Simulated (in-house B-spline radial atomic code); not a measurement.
# Og³⁺: highest level by several methods

Aim: compare total energy, highest level and cost of several methods for Og³⁺.

The numbers are computed with in-house B-spline radial atomic code version 1 (scalar-relativistic (X2C), several functionals, spin-polarised; spherical all-electron atom at the radial basis limit), except any that are marked as measured or tabulated.

## 1. The system

| Quantity | Value |
| --- | --- |
| element | oganesson (Z = 118) |
| charge | +3 |
| electrons | 115 |
| configuration | [Rn] 5f14 6d10 7s2 7p3 |
| nucleus | Fermi, rms radius 6.135 fm |

The outer shells:

[Rn] 5f14 6d10 7s2 7p3
```
[Rn] core
5f [↑↓][↑↓][↑↓][↑↓][↑↓][↑↓][↑↓]
6d [↑↓][↑↓][↑↓][↑↓][↑↓]
7s [↑↓]
7p [↑ ][↑ ][↑ ]
```

Where spins are not typed, each open shell is filled with up spins first.

The configuration is taken from the isoelectronic series, and need not be the lowest at this charge.

## 2. PW91

Settings, as recorded:

```ini
Z = 118
electrons = 115.0
configuration = [Rn] 5f14 6d10 7s2 7p3
hamiltonian = x2c
method = pw91,pw91
spin_polarised = True
nucleus = fermi
rms_radius = 6.1351936736526005
mass_number = 295
atomic_mass = 295.216178
speed_of_light = 137.035999084
```

Main fields of the result record, rounded:

```text
{
  "status": "converged",
  "scf [iteration, energy, orbital gradient]": [
    [1, -54315.3869253, 4.04],
    [2, -54328.6723696, 0.424],
    [3, -54330.7170128, 0.177],
    [4, -54330.8811036, 0.07],
    [5, -54330.894568, 0.0175],
    [6, -54330.8972158, 0.00257],
    [7, -54330.897323, 0.000302],
    [8, -54330.8973256, 8.57e-05],
    [9, -54330.8973258, 3.89e-06],
    [10, -54330.8973258, 3.46e-07]
  ],
  "energy [hartree]": {"total": -54330.8973258, "kinetic": 82868.0261503, "nuclear": -155333.502808, "coulomb": 18944.0889162, "xc": -809.509584354},
  "orbitals [hartree, bohr; first row names the columns]": [
    ["name", "occ", "eps", "<r>", "<r^2>", "<1/r>", "r_max"],
    ["1s up", 1.0, -8125.6401, 0.0077234, 9.33e-05, 279.4, 0.0033366],
    ["1s down", 1.0, -8125.638, 0.0077234, 9.3299e-05, 279.4, 0.0033366],
    ["2s up", 1.0, -1699.9907, 0.035726, 0.0015928, 71.447, 0.030381],
    ["2s down", 1.0, -1699.9897, 0.035726, 0.0015928, 71.447, 0.030381],
    ["2p up", 3.0, -1250.2328, 0.03736, 0.0017435, 35.756, 0.028177],
    ["2p down", 3.0, -1250.2312, 0.03736, 0.0017435, 35.756, 0.028177],
    ["3s up", 1.0, -462.89249, 0.096634, 0.010883, 23.242, 0.090166],
    ["3s down", 1.0, -462.89127, 0.096634, 0.010883, 23.242, 0.090166],
    ["3p up", 3.0, -343.63691, 0.10705, 0.013454, 14.066, 0.099283],
    ["3p down", 3.0, -343.63568, 0.10705, 0.013454, 14.066, 0.099283],
    ["3d up", 5.0, -269.21955, 0.10131, 0.011997, 11.831, 0.083684],
    ["3d down", 5.0, -269.21848, 0.10131, 0.011997, 11.831, 0.083684],
    ["4s up", 1.0, -137.10945, 0.20781, 0.049042, 9.3936, 0.20083],
    ["4s down", 1.0, -137.10789, 0.20781, 0.049042, 9.3936, 0.20083],
    ["4p up", 3.0, -98.433349, 0.23564, 0.063306, 6.3587, 0.22711],
    ["4p down", 3.0, -98.431758, 0.23564, 0.063305, 6.3587, 0.22711],
    ["4d up", 5.0, -70.716929, 0.24685, 0.070109, 5.4262, 0.23295],
    ["4d down", 5.0, -70.715269, 0.24684, 0.070108, 5.4263, 0.23295],
    ["5s up", 1.0, -38.688082, 0.40756, 0.18613, 4.2089, 0.3978],
    ["5s down", 1.0, -38.685189, 0.40756, 0.18613, 4.2088, 0.3978],
    ["5p up", 3.0, -25.54479, 0.47363, 0.25199, 3.0414, 0.45844],
    ["5p down", 3.0, -25.542138, 0.47362, 0.25197, 3.0414, 0.45846],
    ["4f up", 7.0, -47.799224, 0.23339, 0.062621, 5.002, 0.19515],
    ["4f down", 7.0, -47.797646, 0.23339, 0.06262, 5.0021, 0.19515],
    ["5d up", 5.0, -15.361483, 0.53602, 0.32517, 2.5313, 0.5076],
    ["5d down", 5.0, -15.358217, 0.53597, 0.32511, 2.5315, 0.50759],
    ["6s up", 1.0, -9.1210675, 0.80525, 0.72151, 1.8769, 0.77006],
    ["6s down", 1.0, -9.1140079, 0.80529, 0.72155, 1.8769, 0.77004],
    ["6p up", 3.0, -5.2649027, 0.99063, 1.0948, 1.3644, 0.92708],
    ["6p down", 3.0, -5.2577448, 0.98963, 1.092, 1.3652, 0.92732],
    ["5f up", 7.0, -6.7051915, 0.61235, 0.43221, 2.1125, 0.54685],
    ["5f down", 7.0, -6.7008792, 0.61225, 0.43205, 2.1129, 0.54679],
    ["6d up", 5.0, -2.3635534, 1.2977, 1.9011, 1.003, 1.1505],
    ["6d down", 5.0, -2.3424678, 1.2857, 1.8629, 1.0118, 1.1479],
    ["7s up", 1.0, -2.0409129, 1.7585, 3.4334, 0.7657, 1.6165],
    ["7s down", 1.0, -1.9807012, 1.7395, 3.3647, 0.77854, 1.6003],
    ["7p up", 3.0, -1.2219689, 2.3272, 6.0186, 0.54425, 2.1169]
  ],
  "sum_r [bohr^k]": {"-1": 1453.397, "1": 58.26213, "2": 65.15464},
  "radius_at_0.001 [bohr]": 3.919,
  "radius_enclosing [bohr]": {"0.5": 0.3037, "0.9": 1.206, "0.99": 2.605},
  "slater [hartree]": {
    "F0(7s up,7s up)": 0.51125,
    "F0(7s up,7s down)": 0.51399,
    "F0(7s up,7p up)": 0.43145,
    "G1(7s up,7p up)": 0.2278,
    "F0(7s down,7s down)": 0.51681,
    "F0(7s down,7p up)": 0.43276,
    "F0(7p up,7p up)": 0.38669,
    "F2(7p up,7p up)": 0.21597
  },
  "ionisation_energy [hartree]": 1.39077756
}
```

It took 0.59 s on 1 thread, shared host.

The run also solves the next ion with the same method; the record keeps the difference, ionisation_energy. radius_at_0.001 is where the density falls to 0.001 electrons per bohr³.

Radial density 4πr²n(r) and radial functions P(r) = rR(r):

```
r (bohr)      4πr²n  7s down    7p up
 0.00134      189.8   0.1359   0.0088
 0.00211      223.2   0.1399   0.0152
 0.00334      234.4   0.1277   0.0265
 0.00529      210.5   0.0884   0.0452
 0.00837      167.7   0.0143   0.0727
  0.0132      167.1  -0.0828   0.1036
  0.0209      233.9  -0.1476   0.1150
  0.0331      241.6  -0.0788   0.0597
  0.0524      195.5   0.1277  -0.0771
  0.0829      253.1   0.1608  -0.1417
   0.131      177.5  -0.1818   0.0688
   0.208      197.2  -0.1099   0.1688
   0.328      90.12   0.3574  -0.2157
   0.519      81.66  -0.2550  -0.0430
   0.822      36.58  -0.3056   0.4111
    1.30      16.50   0.7660  -0.2119
    2.06      4.865   0.7444  -0.7902
    3.25     0.7028   0.1820  -0.4474
    5.15    0.01395   0.0088  -0.0677
    8.15  7.679e-06   0.0000  -0.0016
```

Clear maxima of the radial density (full grid of the record): 0.0033, 0.026, 0.083, 0.21 bohr.

## 3. M06-L

Changes to the settings of step 2:

```diff
@@ -4,3 +4,3 @@
 hamiltonian = x2c
-method = pw91,pw91
+method = m06l
 spin_polarised = True
```

From the record:

```text
{
  "status": "converged",
  "warnings": ["states collapsed into the nucleus by a negative tau potential were left out of the aufbau", "the next ion did not converge"],
  "scf [iteration, energy, orbital gradient]": [
    [1, -54319.1734706, 0.489],
    [2, -54319.22038, 0.0566],
    [3, -54319.2336164, 0.0217],
    [4, -54319.2348075, 0.0105],
    [5, -54319.2354087, 0.0105],
    [6, -54319.2353419, 0.0183],
    [7, -54319.2354981, 0.0121],
    [8, -54319.2353387, 0.0113],
    [9, -54319.2354838, 0.00702],
    [10, -54319.2349645, 0.00696],
    [11, -54319.2317898, 0.0181],
    [12, -54319.2322918, 0.0156],
    [13, -54319.2322732, 0.016],
    [14, -54319.2321722, 0.0161],
    [15, -54319.2141149, 0.0647],
    [16, -54319.2099425, 0.0463],
    [17, -54319.2346036, 0.0156],
    [18, -54319.230554, 0.0304],
    [19, -54319.2339892, 0.0212],
    [20, -54319.2191715, 0.0832],
    [21, -54319.2249653, 0.0661],
    [22, -54319.2291592, 0.0329],
    [23, -54319.165433, 0.17],
    [24, -54318.6438966, 0.518],
    [25, -54319.2236076, 0.0529],
    [26, -54319.1816646, 0.157],
    [27, -54319.2253933, 0.0625],
    [28, -54319.2339254, 0.0126],
    [29, -54319.2341562, 0.0102],
    [30, -54319.234263, 0.00831],
    [31, -54319.2343858, 0.00505],
    [32, -54319.2344141, 0.00439],
    [33, -54319.2344224, 0.00346],
    [34, -54319.2344291, 0.00872],
    [35, -54319.234498, 0.00676],
    [36, -54319.2345156, 0.00528],
    [37, -54319.2345213, 0.00229],
    [38, -54319.2345262, 0.0023],
    [39, -54319.2345268, 0.00203],
    [40, -54319.2345263, 0.00177],
    [41, -54319.2345255, 0.000603],
    [42, -54319.2345259, 0.000532],
    [43, -54319.234526, 0.000396],
    [44, -54319.2345264, 0.000789],
    [45, -54319.234526, 0.000126],
    "... 5 more rows left out ..."
  ],
  "energy [hartree]": {"total": -54319.234526, "kinetic": 82809.2237944, "nuclear": -155273.898072, "coulomb": 18943.2591524, "xc": -797.819400991},
  "orbitals [hartree, bohr; first row names the columns]": [
    ["name", "occ", "eps", "<r>"],
    ["1s up", 1.0, -8128.2301, 0.0077272],
    ["1s down", 1.0, -8128.2273, 0.0077272],
    ["2s up", 1.0, -1702.9739, 0.035723],
    ["2s down", 1.0, -1702.9728, 0.035723],
    ["2p up", 3.0, -1252.4024, 0.037366],
    ["2p down", 3.0, -1252.4002, 0.037366],
    ["3s up", 1.0, -464.78511, 0.096592],
    ["3s down", 1.0, -464.78392, 0.096592],
    ["3p up", 3.0, -344.98536, 0.10701],
    ["3p down", 3.0, -344.9841, 0.10701],
    ["3d up", 5.0, -270.09384, 0.10136],
    ["3d down", 5.0, -270.09247, 0.10136],
    ["4s up", 1.0, -138.15042, 0.20777],
    ["4s down", 1.0, -138.14873, 0.20777],
    ["4p up", 3.0, -99.234596, 0.23523],
    ["4p down", 3.0, -99.233519, 0.23523],
    ["4d up", 5.0, -71.193624, 0.24659],
    ["4d down", 5.0, -71.192123, 0.24659],
    ["5s up", 1.0, -39.0102, 0.40937],
    ["5s down", 1.0, -39.005424, 0.40939],
    ["5p up", 3.0, -25.933926, 0.47395],
    ["5p down", 3.0, -25.930966, 0.47394],
    ["4f up", 7.0, -48.060377, 0.23338],
    ["4f down", 7.0, -48.058526, 0.23338],
    ["5d up", 5.0, -15.608081, 0.53527],
    ["5d down", 5.0, -15.604056, 0.53516],
    ["6s up", 1.0, -9.1365432, 0.80904],
    ["6s down", 1.0, -9.1232897, 0.80967],
    ["6p up", 3.0, -5.3044577, 0.99379],
    ["6p down", 3.0, -5.2984086, 0.9941],
    ["5f up", 7.0, -6.7882483, 0.61152],
    ["5f down", 7.0, -6.7810334, 0.61134],
    ["6d up", 5.0, -2.3752329, 1.2947],
    ["6d down", 5.0, -2.3609264, 1.2844],
    ["7s up", 1.0, -2.0238147, 1.7691],
    ["7s down", 1.0, -1.9673833, 1.7484],
    ["7p up", 3.0, -1.1987749, 2.3319]
  ],
  "sum_r [bohr^k]": {"-1": 1452.691, "1": 58.2855, "2": 65.23676}
}
```

Run time: 6.3 s. Hardware: 1 thread, shared host.

Meta-GGA runs start from a PBE run whose iterations are not counted.

(Continued in part 2 of 2.)
